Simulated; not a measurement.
**Alloy of GaSb and InAs (28 of 32 Ga sites, 28 of 32 Sb sites exchanged), 64 atoms**

Aim: relax the alloy cell and compare the gap by PBEsol.

Program: an electronic-structure code, PAW, plane waves. These are calculated values, not measurements.

## Step 1: The system as built

64 atoms (28 In, 28 As, 4 Ga, 4 Sb); a = 12.181 Å, b = 12.181 Å, c = 12.181 Å, α = 90.00°, β = 90.00°, γ = 90.00°. All atoms were shaken off their sites by about 0.02 Å along each axis.

The runs, in order: (2) PBEsol cell relaxation at the single k point (¼, ¼, ¼), on 1 × NVIDIA GB300 Max-Q with 8 threads of Arm Neoverse-V2.

## Step 2: Relaxing cell and atoms with PBEsol

Contents of in.yaml:

```yaml
crystal:
  lattice:
    - [12.180928, 0.000000, 0.000000]
    - [0.000000, 12.180928, 0.000000]
    - [0.000000, 0.000000, 12.180928]
  atoms:
    - { symbol: In, position: [0.999570, 0.001271, 0.000326] }
    - { symbol: In, position: [0.000608, 0.999951, 0.500190] }
    - { symbol: In, position: [0.998652, 0.500018, 0.000305] }
    - { symbol: In, position: [0.998732, 0.498216, 0.499230] }
    - { symbol: In, position: [0.500425, 0.999464, 0.999788] }
    - { symbol: In, position: [0.498110, 0.002023, 0.498149] }
    - { symbol: In, position: [0.503643, 0.500659, 0.002519] }
    - { symbol: In, position: [0.500043, 0.501312, 0.499315] }
    - { symbol: In, position: [0.247664, 0.749381, 0.997099] }
    - { symbol: In, position: [0.252161, 0.748406, 0.499097] }
    - { symbol: In, position: [0.751079, 0.251725, 0.000236] }
    - { symbol: In, position: [0.753498, 0.250111, 0.500399] }
    - { symbol: In, position: [0.749471, 0.749749, 0.997436] }
    - { symbol: In, position: [0.751223, 0.749810, 0.502221] }
    - { symbol: In, position: [0.247853, 0.999091, 0.249349] }
    - { symbol: In, position: [0.248339, 0.999166, 0.748317] }
    - { symbol: In, position: [0.248859, 0.497570, 0.247862] }
    - { symbol: In, position: [0.253317, 0.499078, 0.750994] }
    - { symbol: In, position: [0.749583, 0.003129, 0.250870] }
    - { symbol: In, position: [0.750652, 0.498571, 0.249195] }
    - { symbol: In, position: [0.000528, 0.249776, 0.251072] }
    - { symbol: In, position: [0.000564, 0.249640, 0.749669] }
    - { symbol: In, position: [0.998649, 0.746610, 0.249792] }
    - { symbol: In, position: [0.001237, 0.750666, 0.747594] }
    - { symbol: In, position: [0.500894, 0.249144, 0.246771] }
    - { symbol: In, position: [0.502754, 0.253254, 0.748214] }
    - { symbol: In, position: [0.499082, 0.748745, 0.250737] }
    - { symbol: In, position: [0.499816, 0.751855, 0.748874] }
    - { symbol: As, position: [0.126381, 0.125824, 0.123960] }
    - { symbol: As, position: [0.123451, 0.125068, 0.626548] }
    - { symbol: As, position: [0.128002, 0.623556, 0.124735] }
    - { symbol: As, position: [0.120895, 0.627734, 0.623642] }
    - { symbol: As, position: [0.621991, 0.125128, 0.125979] }
    - { symbol: As, position: [0.623853, 0.122249, 0.624709] }
    - { symbol: As, position: [0.624362, 0.626048, 0.121391] }
    - { symbol: As, position: [0.622213, 0.628010, 0.622735] }
    - { symbol: As, position: [0.376305, 0.375550, 0.123774] }
    - { symbol: As, position: [0.371475, 0.873465, 0.122637] }
    - { symbol: As, position: [0.875846, 0.375751, 0.125010] }
    - { symbol: As, position: [0.873205, 0.372746, 0.623762] }
    - { symbol: As, position: [0.372563, 0.125376, 0.372458] }
    - { symbol: As, position: [0.374190, 0.125012, 0.875064] }
    - { symbol: As, position: [0.374333, 0.623094, 0.377809] }
    - { symbol: As, position: [0.376442, 0.624421, 0.873206] }
    - { symbol: As, position: [0.873708, 0.121345, 0.375267] }
    - { symbol: As, position: [0.876429, 0.125465, 0.876670] }
    - { symbol: As, position: [0.875829, 0.626470, 0.374447] }
    - { symbol: As, position: [0.875249, 0.625137, 0.873413] }
    - { symbol: As, position: [0.122656, 0.374856, 0.377166] }
    - { symbol: As, position: [0.124376, 0.372439, 0.873521] }
    - { symbol: As, position: [0.125393, 0.875323, 0.375418] }
    - { symbol: As, position: [0.125475, 0.875368, 0.875483] }
    - { symbol: As, position: [0.624729, 0.375617, 0.372826] }
    - { symbol: As, position: [0.624416, 0.374252, 0.873757] }
    - { symbol: As, position: [0.624709, 0.872019, 0.374584] }
    - { symbol: As, position: [0.625137, 0.875716, 0.874925] }
    - { symbol: Ga, position: [0.250054, 0.250662, 0.999442] }
    - { symbol: Ga, position: [0.250370, 0.251107, 0.500996] }
    - { symbol: Ga, position: [0.747843, 0.000473, 0.750233] }
    - { symbol: Ga, position: [0.747515, 0.500900, 0.748988] }
    - { symbol: Sb, position: [0.375704, 0.373181, 0.623932] }
    - { symbol: Sb, position: [0.373939, 0.876270, 0.627023] }
    - { symbol: Sb, position: [0.875764, 0.872409, 0.126323] }
    - { symbol: Sb, position: [0.873325, 0.873837, 0.626531] }
  symmetry: { detect: false }
kpoints:
  mp_grid: { grid: [1, 1, 1], shift: [0.25, 0.25, 0.25] }
hamiltonian:
  xc: pbesol
scf:
  occupations: { method: fermi_dirac, width: 0.01 }
relax:
  f_tol: 0.03
  max_steps: 80
  escape_saddle: false
  adjacent_minimum: "off"
  cell: { fix: [shape] }
output:
  forces: true
  eigenvalues: true
  populations: true
```

Started as:

```bash
dft run in.yaml --threads 8 --pin off --max-ram 118750MiB --runs-dir r --events-out ev --progress --plain --backend cuda --devices 0,
```

From the report of the run (the log itself wasn't saved):

| item | value |
| --- | --- |
| plane waves | 35273 |
| k points | 1 |
| bands | 538 |
| electrons | 896 |
| SCF iterations of the last step | 5 |
| free energy (eV) | -330092.8874 |
| E at zero smearing (eV) | -330092.8874 |
| Fermi energy (eV) | 7.830 |
| largest force (eV/Å) | 0.034 on atom 64 |
| pressure (GPa) | 0.01 |

Wall time 12 s (1 × NVIDIA GB300 Max-Q with 8 threads of Arm Neoverse-V2, shared host); peak host memory 2.5 GiB.

Recorded steps of the relaxation (solves on a freshly chosen basis count as rows, and their energies jump a little):

| accepted step | energy change (eV) | largest force component (eV/Å) | SCF cycles | pressure (GPa) |
| --- | --- | --- | --- | --- |
| 1 | 0.000 | 1.246 | 9 | 0.50 |
| 2 | -2.103 | 0.537 | 7 | -0.54 |
| 3 | -2.430 | 0.140 | 7 | -0.01 |
| 4 | -2.451 | 0.029 | 6 | 0.01 |
| 5 | -2.450 | 0.029 | 5 | 0.01 |

Largest shifts, less the median shift:

| atom | shift (Å) | dx | dy | dz |
| --- | --- | --- | --- | --- |
| As36 | 0.226 | 0.131 | -0.154 | 0.102 |
| In28 | 0.184 | 0.123 | -0.107 | 0.087 |
| As48 | 0.184 | -0.078 | -0.156 | -0.058 |
| As42 | 0.167 | -0.061 | 0.097 | 0.121 |
| In16 | 0.164 | -0.036 | 0.142 | 0.073 |
| As37 | 0.163 | -0.097 | -0.095 | -0.090 |
| As46 | 0.160 | -0.098 | -0.045 | -0.118 |
| As40 | 0.156 | -0.045 | 0.095 | 0.115 |

|  | before | after | change |
| --- | --- | --- | --- |
| a (Å) | 12.181 | 12.172 | -0.08 % |
| b (Å) | 12.181 | 12.172 | -0.08 % |
| c (Å) | 12.181 | 12.172 | -0.08 % |
| volume (Å³/atom) | 28.240 | 28.176 | -0.23 % |

Bond lengths by pair after relaxation (within a distance cut, which drops stretched bonds):

| pair | count | mean (Å) | spread (Å) | least | most |
| --- | --- | --- | --- | --- | --- |
| As–Ga | 14 | 2.482 | 0.008 | 2.467 | 2.496 |
| As–In | 98 | 2.641 | 0.011 | 2.616 | 2.665 |
| Ga–Sb | 2 | 2.616 | 0.000 | 2.615 | 2.616 |
| In–Sb | 14 | 2.770 | 0.007 | 2.756 | 2.780 |

At the single k point (¼, ¼, ¼) the filled levels end at 7.348 eV and the empty ones begin at 8.311 eV, a spacing of 0.96 eV.

## Step 3: Outcome

| level | time | top filled to lowest empty (eV) |
| --- | --- | --- |
| PBEsol, relaxation | 12 s (GPU) | 0.96 |

```
     quantity                                                                         value
   relaxation                                              5 recorded steps, 2.45 eV gained
largest shift                                                                 0.23 Å (As36)
 relaxed cell  a = 12.172 Å, b = 12.172 Å, c = 12.172 Å, α = 90.00°, β = 90.00°, γ = 90.00°
   mean bonds                          As–Ga 2.482, As–In 2.641, Ga–Sb 2.616, In–Sb 2.770 Å
```

**Reading.** The relaxation lowers the energy by 2.45 eV; the largest shift is 0.23 Å (As36), while the volume changes by -0.2 %. The mean lengths of the listed bonds run from As–Ga 2.48 Å to In–Sb 2.77 Å. No spin–orbit coupling is included; with elements this heavy it would shift the edges. With one k point the spacing samples only the states that fold onto it, so it can exceed the gap over the zone.
